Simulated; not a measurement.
# CdTe: response at fixed volumes

Aim: for CdTe, find the volume at zero pressure and compute its response at set volumes.

Computed with an electronic-structure code (DFT r2SCAN+D3(BJ), scalar-relativistic, plane waves, PAW, unless a step's input says otherwise).

### Step 1. The starting structure

It takes space group Pm-3m (No. 221, cubic). The conventional cell has a = 3.831 Å, b = 3.831 Å, c = 3.831 Å, α = 90.00°, β = 90.00°, γ = 90.00°. Around Cd (site symmetry m-3m) lie 8 Te at 3.32 Å. Around Te (site symmetry m-3m) lie 8 Cd at 3.32 Å.

Coordinates:

```cif
data_structure
_symmetry_space_group_name_H-M 'P 1'
_symmetry_Int_Tables_number 1
_cell_length_a 3.8313
_cell_length_b 3.8313
_cell_length_c 3.8313
_cell_angle_alpha 90.000
_cell_angle_beta 90.000
_cell_angle_gamma 90.000
_cell_volume 56.24
loop_
_atom_site_label
_atom_site_type_symbol
_atom_site_fract_x
_atom_site_fract_y
_atom_site_fract_z
_atom_site_occupancy
Cd1 Cd 0.00000 0.00000 0.00000 1
Te1 Te 0.50000 0.50000 0.50000 1
```

The cell was made up by rule, so the compound may not exist in this form.

This is a trial structure, the caesium chloride prototype, and another one may lie lower.

### Step 2. Seeking zero pressure, try 1

input.yaml reads:

```yaml
crystal:
  lattice:
    - [3.8312963863, 0.0, 0.0]
    - [0.0, 3.8312963863, 0.0]
    - [0.0, 0.0, 3.8312963863]
  atoms:
    - { symbol: Cd, position: [0.0, 0.0, 0.0] }
    - { symbol: Te, position: [0.5, 0.5, 0.5] }
basis:
  ecutwfc: 500
kpoints:
  mp_grid: { grid: [4, 4, 4] }
hamiltonian:
  xc: r2scan
  dispersion: d3bj
scf:
  occupations: { method: gaussian, width: 0.05 }
output:
  forces: true
  stress: true
  eigenvalues: true
```

Run with:

```console
$ dft run input.yaml --threads 1 --pin off --max-ram 2560MiB --backend cpu --events-out ev --progress --plain --runs-dir out
```

The log of the run (excerpt; [...] marks lines left out):

```text
[...]
SCF converged after 9 iterations
Free energy (F): -15263.190519 eV
[...]
E sigma→0 (E₀):  -15263.186885 eV
Entropy (-TS):   -0.007269 eV (-3.634 meV/atom)
Fermi energy:    10.970958 eV
[...]
--- Forces (eV/Å), atoms counted from 1 ---
  atom   1  Cd    -0.00000000     0.00000000    -0.00000000
  atom   2  Te     0.00000000    -0.00000000     0.00000000
[...]
--- Stress (GPa, compression-positive) ---
       -2.437550      -0.000000       0.000000
       -0.000000      -2.437550       0.000000
        0.000000       0.000000      -2.437550
  P = ⅓ Tr σ = -2.4376 GPa (-24.376 kbar)
--- Band table (eV; the first three rows and the last of 10) ---
  k-point 0: bands = ["-95.1490", "-55.3055", "-55.3055", "-55.3055", "-26.7227", "-26.7227", "-26.7162", "-26.7162", "-26.7162", "-1.7734", "1.3321", "1.3321", "1.5553", "1.5553", "1.5553", "9.5656", "9.5656", "9.5656", "9.5666", "15.8892", "15.8892", "20.2137"]
[...]
```

It took 5.1 s on 1 thread of Arm Neoverse N1, shared host; peak memory 0.46 GiB.

### Step 3. Coarse point 2 of the search for the rest volume

Edit input.yaml of step 2 so:

```diff
@@ -2,5 +2,5 @@
   lattice:
-    - [3.8312963863, 0.0, 0.0]
-    - [0.0, 3.8312963863, 0.0]
-    - [0.0, 0.0, 3.8312963863]
+    - [3.8051771232, 0.0, 0.0]
+    - [0.0, 3.8051771232, 0.0]
+    - [0.0, 0.0, 3.8051771232]
   atoms:
```

Run with:

```console
$ dft run input.yaml --threads 1 --pin off --max-ram 2560MiB --backend cpu --events-out ev --progress --plain --runs-dir out
```

The log of the run (excerpt; [...] marks lines left out):

```text
[...]
SCF converged after 8 iterations
Free energy (F): -15263.204878 eV
[...]
E sigma→0 (E₀):  -15263.200973 eV
Entropy (-TS):   -0.007811 eV (-3.906 meV/atom)
Fermi energy:    11.327090 eV
[...]
--- Forces (eV/Å), atoms counted from 1 ---
  atom   1  Cd    -0.00000000     0.00000000     0.00000000
  atom   2  Te     0.00000000    -0.00000000     0.00000000
[...]
--- Stress (GPa, compression-positive) ---
       -1.573963      -0.000000       0.000000
       -0.000000      -1.573963       0.000000
       -0.000000       0.000000      -1.573963
  P = ⅓ Tr σ = -1.5740 GPa (-15.740 kbar)
--- Band table (eV; the first three rows and the last of 10) ---
  k-point 0: bands = ["-94.8324", "-54.9890", "-54.9890", "-54.9890", "-26.4190", "-26.4190", "-26.4119", "-26.4119", "-26.4119", "-1.5688", "1.6333", "1.6333", "1.8699", "1.8699", "1.8699", "9.8691", "9.8691", "9.8691", "9.9705", "16.2048", "16.2048", "20.7086"]
[...]
```

Wall time 4.9 s (1 thread of Arm Neoverse N1, shared host); peak memory 0.45 GiB.

### Step 4. Coarse point 3 of the search for the rest volume

Edit input.yaml of step 3 so:

```diff
@@ -2,5 +2,5 @@
   lattice:
-    - [3.8051771232, 0.0, 0.0]
-    - [0.0, 3.8051771232, 0.0]
-    - [0.0, 0.0, 3.8051771232]
+    - [3.7633852839, 0.0, 0.0]
+    - [0.0, 3.7633852839, 0.0]
+    - [0.0, 0.0, 3.7633852839]
   atoms:
```

Run with:

```console
$ dft run input.yaml --threads 1 --pin off --max-ram 2560MiB --backend cpu --events-out ev --progress --plain --runs-dir out
```

The log of the run (excerpt; [...] marks lines left out):

```text
[...]
SCF converged after 8 iterations
Free energy (F): -15263.214120 eV
[...]
E sigma→0 (E₀):  -15263.209760 eV
Entropy (-TS):   -0.008720 eV (-4.360 meV/atom)
Fermi energy:    11.910233 eV
[...]
--- Forces (eV/Å), atoms counted from 1 ---
  atom   1  Cd    -0.00000000     0.00000000     0.00000000
  atom   2  Te     0.00000000     0.00000000     0.00000000
[...]
--- Stress (GPa, compression-positive) ---
       -0.045344       0.000000       0.000000
        0.000000      -0.045344       0.000000
        0.000000       0.000000      -0.045344
  P = ⅓ Tr σ = -0.0453 GPa (-0.453 kbar)
--- Band table (eV; the first three rows and the last of 10) ---
  k-point 0: bands = ["-94.3034", "-54.4599", "-54.4599", "-54.4599", "-25.9299", "-25.9299", "-25.9218", "-25.9218", "-25.9218", "-1.2387", "2.1356", "2.1356", "2.3953", "2.3953", "2.3953", "10.3676", "10.3676", "10.3676", "10.6444", "16.7266", "16.7266", "21.5283"]
[...]
```

It took 4.9 s on 1 thread of Arm Neoverse N1, shared host; peak memory 0.45 GiB.

Symmetry fixes shape and atoms, so only the volume is sought, on a coarse mesh:

| try | volume (Å³/atom) | pressure (GPa) |
| --- | --- | --- |
| 1 | 28.119 | -2.44 |
| 2 | 27.548 | -1.57 |
| 3 | 26.651 | -0.05 |

### Step 5. Single point at 1.000 V0

input.yaml reads:

```yaml
crystal:
  lattice:
    - [3.7634, 0.0, 0.0]
    - [0.0, 3.7634, 0.0]
    - [0.0, 0.0, 3.7634]
  atoms:
    - { symbol: Cd, position: [0.0, 0.0, 0.0] }
    - { symbol: Te, position: [0.5, 0.5, 0.5] }
basis:
  ecutwfc: 500
kpoints:
  mp_grid: { grid: [12, 12, 12] }
hamiltonian:
  xc: r2scan
  dispersion: d3bj
scf:
  occupations: { method: fermi_dirac, width: 0.15 }
output:
  forces: true
  stress: true
  eigenvalues: true
```

Run with:

```console
$ dft run input.yaml --threads 1 --pin off --max-ram 2560MiB --backend cpu --events-out ev --progress --plain --runs-dir out
```

The log of the run (excerpt; [...] marks lines left out):

```text
Warning: the engine holds no damping parameters fitted to this dispersion correction and functional, so the run takes those fitted to r2scan beside the three-body term, which d3bj leaves out (hamiltonian.dispersion, under Limitations)
Warning: RAYON_NUM_THREADS=1 ignored (pool sized by the plan → 1); use --threads N
[...]
Pseudopotentials: kind: paw
Pseudopotential: Cd, paw, valence charge 20, recommended cutoff 500 eV (meta_gga), Cd.paw
Pseudopotential: Te, paw, valence charge 16, recommended cutoff 500 eV (meta_gga), Te.paw
Functional definition: r2SCAN
[...]
Crystal: 2 atoms, lattice volume = 53.302 Å³
Basis set: ecut = 500 eV, 1357 PW (Γ), exchange–correlation on 120×120×120 points (64 copies of the dense FFT grid, shifted against one another)
Bands: 22, of which v1, the nominal top of the filled ones, is band 18 counted from 1 (17 counted from 0)
Symmetry: 48 space group operations
Space group: Pm-3m (ITA 221), of the structure as read, at distance tolerance 3.8e-5 Å
k-points: 84 of 1728
[...]
SCF iter   1: F=—  HF=-15263.336417 eV  |F-HF|=—  |Δ(HF+E_count)|=         —  Δρ=6.40e-3  dr2=2.75e-2  dr2_τ=8.55e-3  ethr=1.77e-3  ⟨swp⟩=5.2  Hψ=7980  notcnv=0
[...]
SCF iter   7: F=-15263.345949 eV  HF=-15263.345949 eV  |F-HF|=3.90e-8  |Δ(HF+E_count)|=   8.45e-7  Δρ=7.02e-6  dr2=2.68e-8  dr2_τ=4.96e-10  ethr=2.78e-10  ⟨swp⟩=6.5  Hψ=8325  notcnv=0
[...]
SCF converged after 7 iterations
Free energy (F): -15263.345949 eV
[...]
E sigma→0 (E₀):  -15263.293714 eV
Entropy (-TS):   -0.104469 eV (-52.234 meV/atom)
Fermi energy:    11.376385 eV
[...]
--- Forces (eV/Å), atoms counted from 1 ---
  atom   1  Cd    -0.00000000     0.00000000    -0.00000000
  atom   2  Te     0.00000000    -0.00000000    -0.00000000
[...]
--- Stress (GPa, compression-positive) ---
       -0.932328      -0.000000       0.000000
       -0.000000      -0.932328       0.000000
        0.000000       0.000000      -0.932328
  P = ⅓ Tr σ = -0.9323 GPa (-9.323 kbar)
--- Band table (eV; the first three rows and the last of 84) ---
  k-point 0: bands = ["-94.1629", "-54.3169", "-54.3169", "-54.3169", "-26.1713", "-26.1713", "-26.1639", "-26.1639", "-26.1639", "-1.3470", "2.2717", "2.2717", "2.5319", "2.5319", "2.5319", "10.2885", "10.2885", "10.2885", "10.6429", "16.6861", "16.6861", "21.5207"]
[...]
```

It took 26 s on 1 thread of Arm Neoverse N1, shared host; peak memory 0.55 GiB.

### Step 6. Phonons at Γ at 1.000 V0

Edit input.yaml of step 5 so:

```diff
@@ -18,4 +18,5 @@
 output:
-  forces: true
-  stress: true
   eigenvalues: true
+phonons:
+  method: dfpt
+  eigenvectors: true
```

Run with:

```console
$ dft run input.yaml --threads 1 --pin off --max-ram 2560MiB --backend cpu --events-out ev --progress --plain --runs-dir out
```

The log of the run (excerpt; [...] marks lines left out):

```text
Warning: the engine holds no damping parameters fitted to this dispersion correction and functional, so the run takes those fitted to r2scan beside the three-body term, which d3bj leaves out (hamiltonian.dispersion, under Limitations)
Warning: RAYON_NUM_THREADS=1 ignored (pool sized by the plan → 1); use --threads N
[...]
[... 4 set-up lines as earlier in the session ...]
[...]
Crystal: 2 atoms, lattice volume = 53.302 Å³
Basis set: ecut = 500 eV, 1357 PW (Γ), exchange–correlation on 150×150×150 points (125 copies of the dense FFT grid, shifted against one another)
Bands: 22, of which v1, the nominal top of the filled ones, is band 18 counted from 1 (17 counted from 0)
[... 1 set-up line as earlier in the session ...]
k-points: 196 of 1728 (irreducible under 8 space group operations, time reversal used)
[...]
SCF iter  10: F=-15263.345949 eV  HF=-15263.345949 eV  |F-HF|=3.64e-12  |Δ(HF+E_count)|=  2.84e-10  Δρ=8.42e-8  dr2=3.24e-12  dr2_τ=2.01e-13  ethr=1.00e-12  ⟨swp⟩=9.8  Hψ=30529  notcnv=0
[...]
SCF converged after 10 iterations
Free energy (F): -15263.345949 eV
[...]
E sigma→0 (E₀):  -15263.293715 eV
Entropy (-TS):   -0.104467 eV (-52.234 meV/atom)
Fermi energy:    11.376394 eV
[...]
--- Band table (eV; the first three rows and the last of 196) ---
[... band rows left out ...]
[...]
--- Phonons (Γ-DFPT): 2 representative perturbations + reference, on 196 of 1728 k-points (Σ response iterations 15) ---
  k mesh reduced under 8 symmetry operations, with k and −k counted as one. Each operation leaves every solved perturbation unchanged. A smaller set is not considered because the functional reads the kinetic-energy density
  ASR residual: 1.366e-4 → 0.000e0 eV/Å²; symmetrization residual: 3.734e-5 eV/Å²
[...]
  ASR residual per site (eV/Å²): 1.37e-4 9.55e-5
  Γ frequencies (cm⁻¹): 0.00 0.00 0.00 37.88 37.88 37.88
  non-analytic LO–TO correction: not included (Born effective charges unavailable; polar crystals: no LO–TO splitting at Γ)
```

Run time: 8.4 min. Hardware: 1 thread of Arm Neoverse N1, shared host; peak memory 1.7 GiB.

Optical levels at the zone centre, without the three acoustic modes (i: imaginary):

| cm⁻¹ | meV | modes |
| --- | --- | --- |
| 38 | 4.7 | 3 |

Displacements in the lowest optical mode (38 cm⁻¹), eigenvector over the root of the mass, scaled so that the longest move is 1. It is one member of a degenerate level, so its direction within the level is arbitrary.

| atom | x | y | z |
| --- | --- | --- | --- |
| Cd1 | 0.00 | 0.00 | -1.00 |
| Te2 | 0.00 | 0.00 | 0.88 |

### Step 7. Elastic constants at 1.000 V0

Edit input.yaml of step 6 so:

```diff
@@ -18,5 +18,7 @@
 output:
+  forces: true
+  stress: true
   eigenvalues: true
-phonons:
-  method: dfpt
-  eigenvectors: true
+elastic:
+  mode: relaxed_ion
+  amplitude: 0.005
```

Run with:

```console
$ dft run input.yaml --threads 1 --pin off --max-ram 2560MiB --backend cpu --events-out ev --progress --plain --runs-dir out
```

The log of the run (excerpt; [...] marks lines left out):

```text
Warning: the engine holds no damping parameters fitted to this dispersion correction and functional, so the run takes those fitted to r2scan beside the three-body term, which d3bj leaves out (hamiltonian.dispersion, under Limitations)
Warning: RAYON_NUM_THREADS=1 ignored (pool sized by the plan → 1); use --threads N
band count auto-derived: 23 (N_el = 36.0; filled up to band 18; 22 by the electrons, moments and atoms)
[...]
[... 4 set-up lines as earlier in the session ...]
[...]
Crystal: 2 atoms, lattice volume = 53.302 Å³
Basis set: ecut = 500 eV, 1357 PW (Γ), exchange–correlation on 120×120×120 points (64 copies of the dense FFT grid, shifted against one another)
Bands: 23, of which v1, the nominal top of the filled ones, is band 18 counted from 1 (17 counted from 0)
[... 1 set-up line as earlier in the session ...]
[...]
    -5.000e-3       0.7046      -15263.3473081       5   71885   1368   relax 0 steps, max|allowed force component| 7.89e-30 eV/Å
     5.000e-3       1.1578      -15263.3442100       5   72624   1378   relax 0 steps, max|allowed force component| 7.89e-30 eV/Å
     1.000e-2       1.3822      -15263.3420959      10   91036   1384   relax 0 steps, max|allowed force component| 3.16e-30 eV/Å
  strain η (Voigt 23):  stress-route row diagonal C_44 = -11.79 GPa, energy-path curvature d²(F+E_count+ΔE)/dδ²/Ω₀ = -12.25 GPa
    cells at ±δ against ±2δ: C44 -11.79 and -11.79 GPa, apart by 0.03 % of the column's largest entry
         δ    σ_23 (GPa)             F (eV)   n_scf  n_hpsi   n_pw
    -1.000e-2       0.1179      -15263.3461527      10  151008   1372   relax 0 steps, max|allowed force component| 1.58e-30 eV/Å
    -5.000e-3       0.0589      -15263.3460007       4   98952   1376   relax 0 steps, max|allowed force component| 1.62e-29 eV/Å
     5.000e-3      -0.0589      -15263.3460007       4   96144   1376   relax 0 steps, max|allowed force component| 3.71e-29 eV/Å
     1.000e-2      -0.1179      -15263.3461527       8  120872   1372   relax 0 steps, max|allowed force component| 1.26e-29 eV/Å
```

Wall time 9.3 min (1 thread of Arm Neoverse N1, shared host); peak memory 0.81 GiB.

The cell stands under -0.9 GPa, so these are stress–strain coefficients at that pressure.

### Step 8. Single point at 0.950 V0

Edit input.yaml of step 7 so:

```diff
@@ -2,5 +2,5 @@
   lattice:
-    - [3.7634, 0.0, 0.0]
-    - [0.0, 3.7634, 0.0]
-    - [0.0, 0.0, 3.7634]
+    - [3.6996, 0.0, 0.0]
+    - [0.0, 3.6996, 0.0]
+    - [0.0, 0.0, 3.6996]
   atoms:
@@ -21,4 +21 @@
   eigenvalues: true
-elastic:
-  mode: relaxed_ion
-  amplitude: 0.005
```

Run with:

```console
$ dft run input.yaml --threads 1 --pin off --max-ram 2560MiB --backend cpu --events-out ev --progress --plain --runs-dir out
```

The log of the run (excerpt; [...] marks lines left out):

```text
Warning: the engine holds no damping parameters fitted to this dispersion correction and functional, so the run takes those fitted to r2scan beside the three-body term, which d3bj leaves out (hamiltonian.dispersion, under Limitations)
Warning: RAYON_NUM_THREADS=1 ignored (pool sized by the plan → 1); use --threads N
[...]
[... 4 set-up lines as earlier in the session ...]
[...]
Crystal: 2 atoms, lattice volume = 50.637 Å³
Basis set: ecut = 500 eV, 1309 PW (Γ), exchange–correlation on 108×108×108 points (64 copies of the dense FFT grid, shifted against one another)
Bands: 22, of which v1, the nominal top of the filled ones, is band 18 counted from 1 (17 counted from 0)
[... 1 set-up line as earlier in the session ...]
Space group: Pm-3m (ITA 221), of the structure as read, at distance tolerance 3.7e-5 Å
k-points: 84 of 1728
[...]
SCF iter   1: F=—  HF=-15263.323809 eV  |F-HF|=—  |Δ(HF+E_count)|=         —  Δρ=5.97e-3  dr2=1.85e-2  dr2_τ=8.28e-3  ethr=1.77e-3  ⟨swp⟩=6.3  Hψ=18048  notcnv=0  defer=67
[...]
SCF iter   7: F=-15263.339405 eV  HF=-15263.339405 eV  |F-HF|=3.24e-8  |Δ(HF+E_count)|=   8.95e-7  Δρ=7.23e-6  dr2=2.70e-8  dr2_τ=3.95e-10  ethr=2.78e-10  ⟨swp⟩=8.1  Hψ=12162  notcnv=0
[...]
SCF converged after 7 iterations
Free energy (F): -15263.339405 eV
[...]
E sigma→0 (E₀):  -15263.290574 eV
Entropy (-TS):   -0.097662 eV (-48.831 meV/atom)
Fermi energy:    12.283823 eV
[...]
--- Forces (eV/Å), atoms counted from 1 ---
  atom   1  Cd     0.00000000    -0.00000000    -0.00000000
  atom   2  Te     0.00000000     0.00000000    -0.00000000
[...]
--- Stress (GPa, compression-positive) ---
        1.856964      -0.000000       0.000000
       -0.000000       1.856964       0.000000
        0.000000       0.000000       1.856964
  P = ⅓ Tr σ = 1.8570 GPa (18.570 kbar)
--- Band table (eV; the first three rows and the last of 84) ---
[... band rows left out ...]
[...]
```

Run time: 29 s. Hardware: 1 thread of Arm Neoverse N1, shared host; peak memory 0.52 GiB.

(Part 1 of 2 ends here.)
